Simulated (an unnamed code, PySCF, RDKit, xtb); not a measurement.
# Solving CH2FSe+, step by step, part 2 of 2

Only the formula CH2FSe+ is given (charge +1). Aim: find the structure of lowest free energy at 298.15 K, then its properties.

xtb, the unnamed code and PySCF; isolated molecules.

### Step 13. Frequencies after a tight-binding relaxation (GFN2-xTB)

start.xyz reads:

```xyz
5
c914
C     -0.680199     0.455676    -0.067962
F     -0.567662    -0.399411    -0.991875
Se     0.519469     0.670250     1.236987
H     -1.583920     1.087303    -0.102613
H      1.404301    -0.404149     0.727272
```

Command:

```console
$ xtb start.xyz --gfn 2 --ohess tight --chrg 1
```

The log of the run, shortened:

```text
* xtb version 6.7.1
[...]
          :  # basis functions                  20          :
[...]
          :  # electrons                        18          :
[...]
          :  Hamiltonian                  GFN2-xTB          :
[...]
          :  net charge                          1          :
          :  unpaired electrons                  0          :
[...]
   *** convergence criteria satisfied after 10 iterations ***
[...]
   *** GEOMETRY OPTIMIZATION CONVERGED AFTER 10 ITERATIONS ***
[...]
   *** convergence criteria satisfied after 3 iterations ***
[...]
         ::                     SUMMARY                     ::
         :::::::::::::::::::::::::::::::::::::::::::::::::::::
         :: total energy             -10.531115416250 Eh    ::
         :: gradient norm              0.000005971741 Eh/a0 ::
         :: HOMO-LUMO gap              2.917316204813 eV    ::
         ::.................................................::
         :: SCC energy               -10.588331279467 Eh    ::
         :: -> isotropic ES            0.128744149589 Eh    ::
         :: -> anisotropic ES         -0.002433247786 Eh    ::
         :: -> anisotropic XC         -0.000783879349 Eh    ::
         :: -> dispersion             -0.001635372007 Eh    ::
         :: repulsion energy           0.057215863217 Eh    ::
         :: add. restraining           0.000000000000 Eh    ::
         :: total charge               1.000000000000 e     ::
         :::::::::::::::::::::::::::::::::::::::::::::::::::::
[...]
         9        2.0000           -0.6777173             -18.4416 (HOMO)
        10                         -0.5705079             -15.5243 (LUMO)
[...]
     #   Z          covCN         q      C6AA      α(0)
     1   6 C        2.689     0.121    25.327     8.236
     2   9 F        0.826    -0.033     9.647     3.669
     3  34 Se       1.944     0.529   218.818    25.776
     4   1 H        0.924     0.183     1.191     1.707
     5   1 H        0.923     0.201     1.094     1.636
[...]
          | TOTAL ENERGY              -10.531115416250 Eh   |
          | TOTAL ENTHALPY            -10.502403954136 Eh   |
          | TOTAL FREE ENERGY         -10.533923555146 Eh   |
          | GRADIENT NORM               0.000005989836 Eh/α |
[...]
```

### Step 14. Electronic excitations (TD-B3LYP/def2-SVPD)

An in-house driver calls PySCF's response routines at TD-B3LYP/def2-SVPD; it has no typed input.

The log of the run:

```text
coarse grid: 22760 points
cycle   1  E = -2539.9406204540  dE = -1.465e-01  |g| = 5.102e-01  |ddm| = 2.581e+00
cycle   2  E = -2539.8299245155  dE =  1.107e-01  |g| = 8.828e-01  |ddm| = 1.112e+00
cycle   3  E = -2539.9943845720  dE = -1.645e-01  |g| = 1.529e-01  |ddm| = 7.970e-01
cycle   4  E = -2539.9988086506  dE = -4.424e-03  |g| = 5.913e-02  |ddm| = 2.236e-01
cycle   5  E = -2539.9995856331  dE = -7.770e-04  |g| = 2.236e-02  |ddm| = 7.094e-02
cycle   6  E = -2539.9996771855  dE = -9.155e-05  |g| = 3.267e-03  |ddm| = 1.936e-02
cycle   7  E = -2539.9996806122  dE = -3.427e-06  |g| = 4.105e-04  |ddm| = 4.609e-03
final grid: 46632 points
cycle   8  E = -2539.9996548923  dE =  4.469e-08  |g| = 6.484e-04  |ddm| = 2.350e-03
cycle   9  E = -2539.9996544122  dE =  4.801e-07  |g| = 1.401e-03  |ddm| = 2.303e-03
cycle  10  E = -2539.9996550292  dE = -6.170e-07  |g| = 1.269e-04  |ddm| = 1.585e-03
cycle  11  E = -2539.9996550335  dE = -4.296e-09  |g| = 1.656e-05  |ddm| = 1.670e-04
cycle  12  E = -2539.9996550336  dE = -5.639e-11  |g| = 5.472e-06  |ddm| = 1.705e-05
converged SCF energy = -2539.9996550336

Static polarisability (au): isotropic 34.317, principal 24.883 31.619 46.450

Singlet excitations
state   eV       nm        f      main configurations
  1   5.5975    221.5   0.17602   H->L 0.94
  2   5.7467    215.7   0.00250   H-1->L 0.92
  3   6.6020    187.8   0.00120   H-2->L 0.81, H->L+1 0.12
  4   6.7549    183.5   0.00107   H->L+1 0.88, H-2->L 0.12
  5   8.6284    143.7   0.00010   H->L+2 0.98
  6   9.1400    135.7   0.07960   H-1->L+1 0.84, H-2->L+1 0.09
  7   9.3978    131.9   0.08291   H->L+3 0.95
  8   9.8010    126.5   0.00682   H-3->L 0.91

Triplet excitations (Tamm-Dancoff, eV): 3.0322 5.1493 6.1760
```

The roots found:

| excited state | energy (eV) | strength |
| --- | --- | --- |
| 1 | 5.598 | 0.1760 |
| 2 | 5.747 | 0.0025 |
| 3 | 6.602 | 0.0012 |
| 4 | 6.755 | 0.0011 |
| 5 | 8.628 | 0.0001 |
| 6 | 9.140 | 0.0796 |
| 7 | 9.398 | 0.0829 |
| 8 | 9.801 | 0.0068 |

### Step 15. NMR shieldings (GIAO PBE0/pcSseg-1)

An in-house driver calls PySCF's response routines at GIAO PBE0/pcSseg-1; it has no typed input.

The log of the run:

```text
coarse grid: 22760 points
cycle   1  E = -2539.5843588215  dE = -2.435e-01  |g| = 8.456e-01  |ddm| = 2.133e+00
cycle   2  E = -2539.5090621895  dE =  7.530e-02  |g| = 9.207e-01  |ddm| = 9.242e-01
cycle   3  E = -2539.6389630468  dE = -1.299e-01  |g| = 2.939e-01  |ddm| = 6.406e-01
cycle   4  E = -2539.6560241402  dE = -1.706e-02  |g| = 7.899e-02  |ddm| = 2.628e-01
cycle   5  E = -2539.6568610236  dE = -8.369e-04  |g| = 3.485e-02  |ddm| = 8.362e-02
cycle   6  E = -2539.6571189932  dE = -2.580e-04  |g| = 4.076e-03  |ddm| = 3.020e-02
cycle   7  E = -2539.6571238976  dE = -4.904e-06  |g| = 8.464e-04  |ddm| = 4.821e-03
final grid: 46632 points
cycle   8  E = -2539.6571088910  dE =  1.356e-07  |g| = 1.174e-03  |ddm| = 2.098e-03
cycle   9  E = -2539.6571079813  dE =  9.096e-07  |g| = 2.197e-03  |ddm| = 3.101e-03
cycle  10  E = -2539.6571092676  dE = -1.286e-06  |g| = 2.146e-04  |ddm| = 2.081e-03
cycle  11  E = -2539.6571092802  dE = -1.261e-08  |g| = 2.605e-05  |ddm| = 2.022e-04
cycle  12  E = -2539.6571092803  dE = -8.322e-11  |g| = 5.457e-06  |ddm| = 1.758e-05
converged SCF energy = -2539.6571092803

GIAO shielding tensors (ppm)
atom      isotropic    diamagn.    paramagn.     s11        s22        s33       span
  0 C      -80.921     249.551    -330.472   -302.308    -20.855     80.401    382.708
  1 F       -3.846     469.298    -473.145   -322.279   -106.824    417.563    739.842
  2 Se    1051.220    2996.372   -1945.151    -70.744   1601.068   1623.337   1694.082
  3 H       20.639      25.208      -4.570     16.013     18.975     26.927     10.914
  4 H       23.270      25.791      -2.521     17.314     19.535     32.960     15.646
```

Isotropic shieldings, averaged over atoms that the bond graph makes equivalent (absolute, not shifts; non-relativistic, which misses 10 ppm and more beside bromine and heavier atoms):

| atoms | shielding (ppm) |
| --- | --- |
| C1 | -80.9 |
| F2 | -3.8 |
| Se3 | 1051.2 |
| H4 | 20.64 |
| H5 | 23.27 |

### Step 16. One electron fewer at the same geometry (PBE0/def2-TZVPD)

input.yaml reads:

```yaml
crystal:
  periodic: [false, false, false]
  atoms:
    - {symbol: C, position_ang: [-0.680199, 0.455676, -0.067962]}
    - {symbol: F, position_ang: [-0.567662, -0.399411, -0.991875]}
    - {symbol: Se, position_ang: [0.519469, 0.670250, 1.236987]}
    - {symbol: H, position_ang: [-1.583920, 1.087303, -0.102613]}
    - {symbol: H, position_ang: [1.404301, -0.404149, 0.727272]}
basis:
  gaussian:
    orbitals: def2-TZVPD
total_charge: 2
magnetization:
  spin_polarized: true
  initial_magnetization: 1
hamiltonian:
  xc: {name: PBE0}
```

Command:

```console
$ dft run input.yaml --threads 1 --pin off --max-ram 2610MiB --events-out events.jsonl --progress --plain --runs-dir runs
```

The log of the run:

```text
Warning: RAYON_NUM_THREADS=1 ignored (pool sized by the plan → 1); use --threads N
[... 2 set-up lines as earlier in the session ...]
  parameter a = 0.25
  parameter kappa = 0.804
  parameter beta = 0.06672455060314922
  exchange = (1 - a)*pbe_x(kappa = kappa, mu = beta*pi^2/3) + a*exact_x
  correlation = pbe_c(beta = beta)
926 factors; their error is unknown
mean field evaluation 1: about -69057.2095 eV, gradient 9.3e1 eV
mean field evaluation 2: about -68596.2072 eV, gradient 2.2e2 eV
mean field evaluation 4: about -69087.7831 eV, gradient 5.9e1 eV
mean field evaluation 8: about -69098.4670 eV, gradient 1.1e-1 eV
mean field evaluation 16: about -69098.7540 eV, gradient 1.1e-3 eV
mean field -69098.75396274 eV, -2539.3323713132 hartree, gradient 8.4e-5 eV, S^2 0.754075; 0 other end points of the search recorded, 0 dependent functions left out
reference -69098.75398842 eV, -2539.3323722569 hartree; 25, 24 occupied and 127, 128 virtual orbitals, 926 factors
Total energy: -69098.75398842 eV, -2539.3323722569 hartree
```

It took 2.8 s on 1 thread of AMD EPYC 9R45 (Zen 5), shared host.

Difference from the parent: 17.88 eV.

### Step 17. One electron more at the same geometry (PBE0/def2-TZVPD)

input.yaml reads:

```yaml
crystal:
  periodic: [false, false, false]
  atoms:
    - symbol: C
      position_ang: [-0.680199, 0.455676, -0.067962]
    - symbol: F
      position_ang: [-0.567662, -0.399411, -0.991875]
    - symbol: Se
      position_ang: [0.519469, 0.670250, 1.236987]
    - symbol: H
      position_ang: [-1.583920, 1.087303, -0.102613]
    - symbol: H
      position_ang: [1.404301, -0.404149, 0.727272]
basis:
  gaussian: {orbitals: def2-TZVPD}
magnetization: {spin_polarized: true, initial_magnetization: 1}
hamiltonian: {xc: pbe0}
scf: {lower_state_search: "off"}
```

Command:

```console
$ dft run input.yaml --threads 1 --pin off --max-ram 2610MiB --events-out events.jsonl --progress --plain --runs-dir runs
```

The log of the run, shortened:

```text
Warning: RAYON_NUM_THREADS=1 ignored (pool sized by the plan → 1); use --threads N
[... 2 set-up lines as earlier in the session ...]
[...]
926 factors; their error is unknown
[...]
mean field -69123.75803534 eV, -2540.2512540328 hartree, gradient 5.0e-6 eV, S^2 0.756347; 0 other end points of the search recorded, 0 dependent functions left out
reference -69123.75807266 eV, -2540.2512554044 hartree; 26, 25 occupied and 126, 127 virtual orbitals, 926 factors
Total energy: -69123.75807266 eV, -2540.2512554044 hartree
Checks for a lower state left out: stability, starts, cluster_reference, orbital_swaps, neighbouring_geometries, increment
```

It took 1.9 s on 1 thread of AMD EPYC 9R45 (Zen 5), shared host.

Parent less the species with the added electron: 7.13 eV.

### Step 18. The triplet at the same geometry (PBE0/def2-TZVPD)

input.yaml, as its differences from that of step 17:

```diff
@@ -14,5 +14,9 @@
 basis:
-  gaussian: {orbitals: def2-TZVPD}
-magnetization: {spin_polarized: true, initial_magnetization: 1}
-hamiltonian: {xc: pbe0}
-scf: {lower_state_search: "off"}
+  gaussian:
+    orbitals: def2-TZVPD
+hamiltonian:
+  xc: {name: PBE0}
+magnetization:
+  spin_polarized: true
+  initial_magnetization: 2
+total_charge: 1
```

Command:

```console
$ dft run input.yaml --threads 1 --pin off --max-ram 2610MiB --events-out events.jsonl --progress --plain --runs-dir runs
```

The log of the run, shortened:

```text
Warning: RAYON_NUM_THREADS=1 ignored (pool sized by the plan → 1); use --threads N
[... 7 set-up lines as earlier in the session ...]
926 factors; their error is unknown
mean field evaluation 1: about -69105.2692 eV, gradient 4.7e1 eV
mean field evaluation 2: about -69048.4305 eV, gradient 1.1e2 eV
mean field evaluation 4: about -69112.8805 eV, gradient 9.4e0 eV
mean field evaluation 8: about -69113.2638 eV, gradient 1.5e-1 eV
mean field evaluation 16: about -69113.5574 eV, gradient 2.1e-4 eV
mean field -69113.55744134 eV, -2539.8763891173 hartree, gradient 3.6e-5 eV, S^2 2.009442; 0 other end points of the search recorded, 0 dependent functions left out
reference -69113.55747046 eV, -2539.8763901877 hartree; 26, 24 occupied and 126, 128 virtual orbitals, 926 factors
Total energy: -69113.55747046 eV, -2539.8763901877 hartree
```

Wall time 2.8 s (1 thread of AMD EPYC 9R45 (Zen 5), shared host).

It lies 3.07 eV above the singlet.

### Step 19. Stability of the closed-shell solution (PBE0/def2-SVP)

mol.xyz reads:

```xyz
5

C     -0.680199     0.455676    -0.067962
F     -0.567662    -0.399411    -0.991875
Se     0.519469     0.670250     1.236987
H     -1.583920     1.087303    -0.102613
H      1.404301    -0.404149     0.727272
```

input.py reads:

```python
from pyscf import gto, dft

mol = gto.M(
    atom='mol.xyz',
    max_memory=1860,
    charge=1,
    verbose=3,
    basis='def2-svp',
)

mf = dft.RKS(mol)
mf.xc = 'pbe0'
mf = mf.density_fit(auxbasis='def2-universal-jkfit')
mf.max_cycle = 100
mf.grids.level = 3
mf.kernel()
if not mf.converged:
    mf = mf.newton().run(mf.mo_coeff, mf.mo_occ)

e_tot = mf.e_tot
print(f'total energy: {e_tot:.8f} hartree')
mo_i, mo_e, stable_i, stable_e = mf.stability(internal=True, external=True, return_status=True)
print('stable: internal', stable_i, 'external', stable_e)
```

Command:

```console
$ OMP_NUM_THREADS=1 python input.py
```

The log of the run:

```text
converged SCF energy = -2539.52834314995
total energy: -2539.52834315 hartree
<class 'pyscf.df.df_jk.DFRKS'> wavefunction is stable in the internal stability analysis
<class 'pyscf.df.df_jk.DFRKS'> wavefunction is stable in the real -> complex stability analysis
<class 'pyscf.df.df_jk.DFRKS'> wavefunction is stable in the RHF/RKS -> UHF/UKS stability analysis
stable: internal True external True
```

### Step 20. Outcome

The summary covers parts 1 to 2.

```
                                                       quantity                                                                   value
                                         lowest structure found                                                  FC=[SeH+], singlet, Cs
                                                  next finalist                            FC=[SeH+], singlet, 0.3 kcal/mol higher in G
                      share at equilibrium, among the finalists                                                                  60.8 %
                                                         funnel  13 starts, 9 minima at GFN2-xTB, 7 screening runs, 3 relaxed, 3 ranked
harmonic wavenumbers, lowest and highest (PBE0-D3(BJ)/def2-SVP)                                                       369 and 3178 cm⁻¹
                            rotational constants, same geometry                                                1.8, 0.1323, 0.1232 cm⁻¹
                                  HOMO energy (PBE0/def2-TZVPD)                                                               -15.32 eV
                                  LUMO energy (PBE0/def2-TZVPD)                                                                -9.40 eV
                                HOMO–LUMO gap (PBE0/def2-TZVPD)                                                                 5.93 eV
                         lowest excitation (TD-B3LYP/def2-SVPD)                                                     5.60 eV (f = 0.176)
            lowest triplet excitation, same level, Tamm-Dancoff                                                                 3.03 eV
                                     vertical ionisation energy                                                                17.88 eV
                 vertical recombination energy (electron added)                                                                 7.13 eV
                                  vertical triplet less singlet                                                                +3.07 eV
```

What this shows: The lowest structure found is `FC=[SeH+]`. The next finalist is drawn with the same bonds. At 0.3 kcal/mol the two aren't resolved. HF/STO-3G, r2SCAN-D4/def2-SVP, PBE0-D3(BJ)/def2-SVP, HF/def2-TZVPP and MP2/def2-TZVPP already put its bonding pattern lowest among the structures in one piece; GFN2-xTB favours the singlet C=[Se+]F. A large T1 diagnostic among the finalists warns that one reference determinant may not suffice. It concerns: the finalist C=[Se+]F (singlet). The search is not exhaustive (a finite list of starts, one conformer a finalist), so a lower isomer can't be ruled out.
